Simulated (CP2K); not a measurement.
# Hf2Pd2Se2Br2O3 (P-3m1) in CP2K: a series of runs

The runs below take Hf2Pd2Se2Br2O3 through band structure, with SCAN, vdW-DF-cx.

Everything below comes from runs of CP2K 2026.2. Logs are shortened: lines on timing, memory, paths and dates and some standing lists are left out, and cuts for length are marked.

### 1 The structure

The structure is trigonal, space group P-3m1 (No. 164). Conventional cell: a = 3.726 Å, b = 3.726 Å, c = 17.009 Å, α = 90.00°, β = 90.00°, γ = 120.00°. Hf (site symmetry 3m) is surrounded by 7 O at 2.15 to 2.43 Å. Pd (site symmetry 3m) is surrounded by 3 Se at 2.51 Å and 3 Br at 2.70 Å. Se (site symmetry 3m) has 3 Pd at 2.51 Å and 1 Hf at 2.73 Å as nearest neighbours. Br (site symmetry 3m) has 3 Pd at 2.70 Å as nearest neighbours. Around O (site symmetry 3m) lie 4 Hf at 2.15 to 2.37 Å. O (site symmetry -3m) has 6 Hf at 2.43 Å and 6 O at 2.48 Å as nearest neighbours.

The cell was built by a generator and needn't be a form met in nature.

### 2 Band structure, SCAN

Contents of hf2pd2se2br2o3_bands.inp:

```
&GLOBAL
  PROJECT hf2pd2se2br2o3_bands
  RUN_TYPE ENERGY_FORCE
  PRINT_LEVEL LOW
&END GLOBAL
&FORCE_EVAL
  METHOD QS
  STRESS_TENSOR ANALYTICAL
  &DFT
    BASIS_SET_FILE_NAME BASIS_MOLOPT_UZH
    POTENTIAL_FILE_NAME POTENTIAL_UZH
    &MGRID
      CUTOFF 1000
      REL_CUTOFF 60
      NGRIDS 4
    &END MGRID
    &QS
      METHOD GPW
      EPS_DEFAULT 1.0E-9
    &END QS
    &KPOINTS
      SCHEME MONKHORST-PACK 8 8 2
      GAMMA_CENTERED T
      SYMMETRY T
      SYMMETRY_BACKEND SPGLIB
    &END KPOINTS
    &SCF
      SCF_GUESS ATOMIC
      EPS_SCF 1.0E-6
      MAX_SCF 100
      ADDED_MOS 40
      CHOLESKY OFF
      EPS_EIGVAL 1.0E-7
      &DIAGONALIZATION ON
        ALGORITHM STANDARD
      &END DIAGONALIZATION
      &MIXING ON
        METHOD BROYDEN_MIXING
        ALPHA 0.4
        BETA 1.5
        NBUFFER 8
      &END MIXING
      &SMEAR ON
        METHOD FERMI_DIRAC
        ELECTRONIC_TEMPERATURE [K] 580.226
      &END SMEAR
    &END SCF
    &XC
      &XC_FUNCTIONAL
        &MGGA_X_SCAN
        &END MGGA_X_SCAN
        &MGGA_C_SCAN
        &END MGGA_C_SCAN
      &END XC_FUNCTIONAL
    &END XC
    &PRINT
      &KPOINTS ON
      &END KPOINTS
      &MULLIKEN ON
      &END MULLIKEN
      &MO ON
        ENERGIES T
        OCCUPATION_NUMBERS T
        &EACH
          QS_SCF 0
        &END EACH
        ADD_LAST NUMERIC
      &END MO
      &BAND_STRUCTURE
        FILE_NAME bands.bs
        ADDED_MOS 2
        &KPOINT_SET
          UNITS B_VECTOR
          NPOINTS 8
          SPECIAL_POINT GAMMA 0.00000000 0.00000000 0.00000000
          SPECIAL_POINT M 0.50000000 0.00000000 0.00000000
          SPECIAL_POINT K 0.33333333 0.33333333 0.00000000
          SPECIAL_POINT GAMMA 0.00000000 0.00000000 0.00000000
          SPECIAL_POINT A 0.00000000 0.00000000 0.50000000
          SPECIAL_POINT L 0.50000000 0.00000000 0.50000000
          SPECIAL_POINT H 0.33333333 0.33333333 0.50000000
          SPECIAL_POINT A 0.00000000 0.00000000 0.50000000
        &END KPOINT_SET
        &KPOINT_SET
          UNITS B_VECTOR
          NPOINTS 8
          SPECIAL_POINT L 0.50000000 0.00000000 0.50000000
          SPECIAL_POINT M 0.50000000 0.00000000 0.00000000
        &END KPOINT_SET
        &KPOINT_SET
          UNITS B_VECTOR
          NPOINTS 8
          SPECIAL_POINT K 0.33333333 0.33333333 0.00000000
          SPECIAL_POINT H 0.33333333 0.33333333 0.50000000
        &END KPOINT_SET
      &END BAND_STRUCTURE
    &END PRINT
  &END DFT
  &SUBSYS
    &CELL
      A 3.7261300000 0.0000000000 0.0000000000
      B -1.8630600000 3.2269200000 0.0000000000
      C 0.0000000000 0.0000000000 17.0086700000
      PERIODIC XYZ
    &END CELL
    &COORD
      Hf  1.8630852973 1.0756292436 15.8835464795
      Hf  -0.0000152973 2.1512907564 1.1251235205
      Pd  0.0000000000 0.0000000000 5.1532868366
      Pd  0.0000000000 0.0000000000 11.8553831634
      Se  -0.0000152973 2.1512907564 3.8522936683
      Se  1.8630852973 1.0756292436 13.1563763317
      Br  1.8630852973 1.0756292436 6.7799960354
      Br  -0.0000152973 2.1512907564 10.2286739646
      O   -0.0000152973 2.1512907564 15.7651661363
      O   1.8630852973 1.0756292436 1.2435038637
      O   0.0000000000 0.0000000000 0.0000000000
    &END COORD
    &KIND Hf
      BASIS_SET TZVP-MOLOPT-PBE-GTH-q12
      POTENTIAL GTH-PBE-q12
    &END KIND
    &KIND Pd
      BASIS_SET TZVP-MOLOPT-PBE-GTH-q18
      POTENTIAL GTH-PBE-q18
    &END KIND
    &KIND Se
      BASIS_SET TZVP-MOLOPT-PBE-GTH-q6
      POTENTIAL GTH-PBE-q6
    &END KIND
    &KIND Br
      BASIS_SET TZVP-MOLOPT-PBE-GTH-q7
      POTENTIAL GTH-PBE-q7
    &END KIND
    &KIND O
      BASIS_SET TZVP-MOLOPT-PBE-GTH-q6
      POTENTIAL GTH-PBE-q6
    &END KIND
    &PRINT
      &ATOMIC_COORDINATES ON
      &END ATOMIC_COORDINATES
      &CELL ON
      &END CELL
    &END PRINT
  &END SUBSYS
  &PRINT
    &FORCES ON
    &END FORCES
    &STRESS_TENSOR ON
    &END STRESS_TENSOR
  &END PRINT
&END FORCE_EVAL
```

Potentials or basis: POTENTIAL_UZH Hf GTH-PBE-q12, Pd GTH-PBE-q18, Se GTH-PBE-q6, Br GTH-PBE-q7, O GTH-PBE-q6; TZVP-MOLOPT-PBE-GTH basis.

Run with:

```bash
$ OMP_NUM_THREADS=1 mpirun -n 6 cp2k.psmp -i hf2pd2se2br2o3_bands.inp -o hf2pd2se2br2o3_bands.out
```

hf2pd2se2br2o3_bands.out:

```text

 CP2K| version string:                                       CP2K version 2026.2
 CP2K| Input file name                                  hf2pd2se2br2o3_bands.inp

 GLOBAL| Force Environment number                                              1
 GLOBAL| Basis set file name                                    BASIS_MOLOPT_UZH
 GLOBAL| Potential file name                                       POTENTIAL_UZH
 GLOBAL| MM Potential file name                                     MM_POTENTIAL
 GLOBAL| Coordinate file name                                      __STD_INPUT__
 GLOBAL| Method name                                                        CP2K
 GLOBAL| Project name                                       hf2pd2se2br2o3_bands
 GLOBAL| Run type                                                   ENERGY_FORCE
 GLOBAL| FFT library                                                       FFTW3
 GLOBAL| Diagonalization library                                       ScaLAPACK
 GLOBAL| Cholesky decomposition library                                ScaLAPACK
 GLOBAL| DGEMM library                                                      BLAS
 GLOBAL| Direct generalized diagonalization requested                          F
 GLOBAL| Matrix multiplication library                                 ScaLAPACK
 GLOBAL| Global print level                                                  LOW
 GLOBAL| Total number of message passing processes                             6
 GLOBAL| Number of threads for this process                                    1
 GLOBAL| CPU model name                                 Intel(R) Xeon(R) 6975P-C

 CELL| Volume [angstrom^3]:                                           204.510946
 CELL| Vector a [angstrom]:       3.726     0.000     0.000   |a| =     3.726130
 CELL| Vector b [angstrom]:      -1.863     3.227     0.000   |b| =     3.726125
 CELL| Vector c [angstrom]:       0.000     0.000    17.009   |c| =    17.008670
 CELL| Angle (b,c), alpha [degree]:                                    90.000000
 CELL| Angle (a,c), beta  [degree]:                                    90.000000
 CELL| Angle (a,b), gamma [degree]:                                   119.999958
 CELL| Numerically orthorhombic:                                              NO
 CELL| Periodicity                                                           XYZ

 CELL_REF| Volume [angstrom^3]:                                       204.510946
 CELL_REF| Vector a [angstrom     3.726     0.000     0.000   |a| =     3.726130
 CELL_REF| Vector b [angstrom    -1.863     3.227     0.000   |b| =     3.726125
 CELL_REF| Vector c [angstrom     0.000     0.000    17.009   |c| =    17.008670
 CELL_REF| Angle (b,c), alpha [degree]:                                90.000000
 CELL_REF| Angle (a,c), beta  [degree]:                                90.000000
 CELL_REF| Angle (a,b), gamma [degree]:                               119.999958
 CELL_REF| Numerically orthorhombic:                                          NO
 CELL_REF| Periodicity                                                       XYZ
[... 9 lines left out ...]
 TOTAL NUMBERS AND MAXIMUM NUMBERS

  Total number of            - Atomic kinds:                                   5
                             - Atoms:                                         11
                             - Shell sets:                                    11
                             - Shells:                                        93
                             - Primitive Cartesian functions:                 55
                             - Cartesian basis functions:                    290
                             - Spherical basis functions:                    259

  Maximum angular momentum of- Orbital basis functions:                        3
                             - Local part of the GTH pseudopotential:          2
                             - Non-local part of the GTH pseudopotential:      4

 MODULE QUICKSTEP: ATOMIC COORDINATES IN ANGSTROM

   Atom Kind Element         X             Y             Z       Z(eff)     Mass
      1    1 Hf   72      1.863085      1.075629     15.883546  12.0000 178.4900
      2    1 Hf   72     -0.000015      2.151291      1.125124  12.0000 178.4900
      3    2 Pd   46      0.000000      0.000000      5.153287  18.0000 106.4200
      4    2 Pd   46      0.000000      0.000000     11.855383  18.0000 106.4200
[... 144 lines left out ...]
    44 Broy./Diag. 0.40E+00    4.1     0.00000677      -446.1677940284 -7.23E-10
    45 Broy./Diag. 0.40E+00    4.1     0.00000740      -446.1677940216  6.80E-09
    46 Broy./Diag. 0.40E+00    4.1     0.00000520      -446.1677940197  1.93E-09
    47 Broy./Diag. 0.40E+00    4.2     0.00000138      -446.1677940167  3.03E-09
    48 Broy./Diag. 0.40E+00    4.2     0.00000119      -446.1677940092  7.42E-09
    49 Broy./Diag. 0.40E+00    4.5     0.00000102      -446.1677940085  7.69E-10
    50 Broy./Diag. 0.40E+00    4.9     0.00000050      -446.1677940044  4.10E-09

  *** SCF run converged in    50 steps ***

  Electronic density on regular grids:       -103.9999999387        0.0000000613
  Core density on regular grids:              103.9999999141       -0.0000000859
  Total charge density on r-space grids:       -0.0000000246
  Total charge density g-space grids:          -0.0000000246

  Overlap energy of the core charge distribution:               0.00000000344247
  Self energy of the core charge distribution:               -806.78022916185785
  Core Hamiltonian energy:                                    193.72415658791178
  Hartree energy:                                             224.44179170759799
  Exchange-correlation energy:                                -57.55052734977045
  Electronic entropic energy:                                  -0.00298579170227
  Fermi energy:                                                 0.26530361586158

  Total energy:                                              -446.16779400438105
  Total energy (extrapolated to T->0):                       -446.16630110852992

 MO| EIGENVALUES AND OCCUPATION NUMBERS FOR K POINT 1
 MO|
 MO|  Index      Eigenvalue [a.u.]        Eigenvalue [eV]             Occupation
 MO|      1              -2.955155             -80.413869               2.000000
 MO|      2              -2.955155             -80.413868               2.000000
 MO|      3              -2.124906             -57.821630               2.000000
 MO|      4              -2.124716             -57.816451               2.000000
 MO|      5              -1.660594             -45.187051               2.000000
 MO|      6              -1.660593             -45.187047               2.000000
[... 1358 lines left out ...]
 MO|     91               0.874430              23.794463               0.000000
 MO|     92               0.894846              24.349986               0.000000
 MO| Sum:                                                             102.380119
 MO| E(Fermi):            0.265304 a.u.          7.219279 eV

 [... the levels of further k-points ...]

 !-----------------------------------------------------------------------------!
                     Mulliken Population Analysis

 #  Atom  Element  Kind  Atomic population                           Net charge
       1     Hf       1         10.295811                              1.704189
       2     Hf       1         10.295836                              1.704164
       3     Pd       2         18.185143                             -0.185143
       4     Pd       2         18.185144                             -0.185144
       5     Se       3          5.827630                              0.172370
       6     Se       3          5.827627                              0.172373
       7     Br       4          7.007648                             -0.007648
       8     Br       4          7.007648                             -0.007648
       9     O        5          7.028908                             -1.028908
      10     O        5          7.028893                             -1.028893
      11     O        5          7.309713                             -1.309713
 # Total charge                            104.000000                 -0.000000

 !-----------------------------------------------------------------------------!

 KPOINTS| Band Structure Calculation
 KPOINTS| Number of k-point sets                                               3
 KPOINTS| Number of added MOs/bands                                            2
 KPOINTS| Number of k-points in set    1                                      57
 KPOINTS| In units of b-vector [2pi/Bohr]
 KPOINTS| Special point     1       GAMMA     0.000000     0.000000     0.000000
 KPOINTS| Special point     2           M     0.500000     0.000000     0.000000
 KPOINTS| Special point     3           K     0.333333     0.333333     0.000000
 KPOINTS| Special point     4       GAMMA     0.000000     0.000000     0.000000
 KPOINTS| Special point     5           A     0.000000     0.000000     0.500000
 KPOINTS| Special point     6           L     0.500000     0.000000     0.500000
 KPOINTS| Special point     7           H     0.333333     0.333333     0.500000
 KPOINTS| Special point     8           A     0.000000     0.000000     0.500000
 KPOINTS| Number of k-points in set    2                                       9
 KPOINTS| In units of b-vector [2pi/Bohr]
 KPOINTS| Special point     1           L     0.500000     0.000000     0.500000
 KPOINTS| Special point     2           M     0.500000     0.000000     0.000000
 KPOINTS| Number of k-points in set    3                                       9
 KPOINTS| In units of b-vector [2pi/Bohr]
 KPOINTS| Special point     1           K     0.333333     0.333333     0.000000
 KPOINTS| Special point     2           H     0.333333     0.333333     0.500000

 ENERGY| Total FORCE_EVAL ( QS ) energy [hartree]           -446.167793972596826

 FORCES| Atomic forces [hartree/bohr]
 FORCES|   Atom     x               y               z               |f|
 FORCES|      1 -5.20438045E-06  3.31453488E-06  1.62715075E-03   1.62716245E-03
 FORCES|      2  5.10589810E-06 -3.31417588E-06 -1.62727564E-03   1.62728702E-03
 FORCES|      3 -1.58592317E-06  7.83210691E-07 -6.92850588E-04   6.92852846E-04
 FORCES|      4  1.58592614E-06 -7.81022476E-07  6.92844727E-04   6.92846982E-04
 FORCES|      5  1.79825307E-06 -9.59149816E-07 -2.48480976E-03   2.48481060E-03
 FORCES|      6 -1.79800610E-06  9.57095309E-07  2.48485859E-03   2.48485942E-03
 FORCES|      7  3.01907728E-07 -1.25942554E-07  5.38144916E-04   5.38145015E-04
 FORCES|      8 -3.01897246E-07  1.26280748E-07 -5.38145231E-04   5.38145330E-04
 FORCES|      9  5.39172548E-06 -2.97150409E-06  6.82065122E-03   6.82065400E-03
 FORCES|     10 -5.30800257E-06  2.97561710E-06 -6.82056703E-03   6.82056974E-03
 FORCES|     11 -3.96459553E-05 -1.31601147E-05 -5.27346602E-05   6.72750681E-05
 FORCES| Sum    -3.96604543E-05 -1.31551708E-05 -5.27327055E-05
 FORCES| Total atomic force                                       6.72811147E-05

 STRESS| Analytical stress tensor [bar]
 STRESS|                        x                   y                   z
 STRESS|      x       -3.04647753474E+04   1.55417591772E+00  -2.75568405183E+00
 STRESS|      y        1.55417591772E+00  -3.04620688989E+04   1.24407954424E+00
 STRESS|      z       -2.75568405183E+00   1.24407954424E+00  -2.23232518194E+04
 STRESS| 1/3 Trace                                            -2.77500320219E+04
 STRESS| Determinant                                          -2.07164257324E+13

 STRESS| Eigenvectors and eigenvalues of the analytical stress tensor [bar]
 STRESS|                        1                   2                   3
 STRESS| Eigenvalues  -3.04654839930E+04  -3.04613613760E+04  -2.23232506967E+04
 STRESS|      x           0.910128529187      0.414325893248     -0.000338443536
 STRESS|      y          -0.414325865077      0.910128592113      0.000152792878
 STRESS|      z           0.000371333185      0.000001164754      0.999999931055
```

It took 3.8 min on 6 MPI ranks of Intel Xeon 6975P-C (Granite Rapids), shared host.

What came out:

| Item | Value |
| --- | --- |
| Free energy | -12140.8431 eV |
| Pressure | -2.8 GPa |
| Largest force | 0.351 eV/Å |
| Band gap on the k mesh | none (metal or under the smearing width) |
| Mulliken charges | Hf +1.70; Pd -0.19; Se +0.17; Br -0.01; O -1.03, -1.31 e |

Forces on the atoms (eV/Å):
```
Hf   0.000  0.000  0.084
Hf   0.000  0.000 -0.084
Pd   0.000  0.000 -0.036
Pd   0.000  0.000  0.036
Se   0.000  0.000 -0.128
Se   0.000  0.000  0.128
Br   0.000  0.000  0.028
Br   0.000  0.000 -0.028
O    0.000  0.000  0.351
O    0.000  0.000 -0.351
O   -0.002 -0.001 -0.003
```

Stress tensor (GPa, compression positive):
```
-3.05  0.00  0.00
 0.00 -3.05  0.00
 0.00  0.00 -2.23
```

Levels at the corners of the path, in eV from the Fermi level:
```
point  band 49  band 50  band 51  band 52  band 53  band 54
    Γ    -1.65    -1.65     0.18     0.18     0.82     0.82
    M    -2.23    -2.21    -0.05     0.11     0.21     0.48
    K    -2.04    -2.04    -0.68    -0.39    -0.39     0.10
    Γ    -1.65    -1.65     0.18     0.18     0.82     0.82
    A    -1.67    -1.67     0.20     0.20     0.79     0.79
    L    -2.23    -2.21     0.02     0.05     0.26     0.42
    H    -2.07    -2.07    -0.67    -0.34    -0.34     0.05
    A    -1.67    -1.67     0.20     0.20     0.79     0.79
    L    -2.23    -2.21     0.02     0.05     0.26     0.42
    M    -2.23    -2.21    -0.05     0.11     0.21     0.48
    K    -2.04    -2.04    -0.68    -0.39    -0.39     0.10
    H    -2.07    -2.07    -0.67    -0.34    -0.34     0.05
```

Caveat: Mulliken charges move with the basis; the potentials were made for another functional, which shifts forces and pressure; spin-orbit coupling is left out, which moves the levels of the heavy elements; the basis of atomic orbitals isn't converged, which shifts pressures, moduli and gaps.

(Part 1 of 2 ends here.)
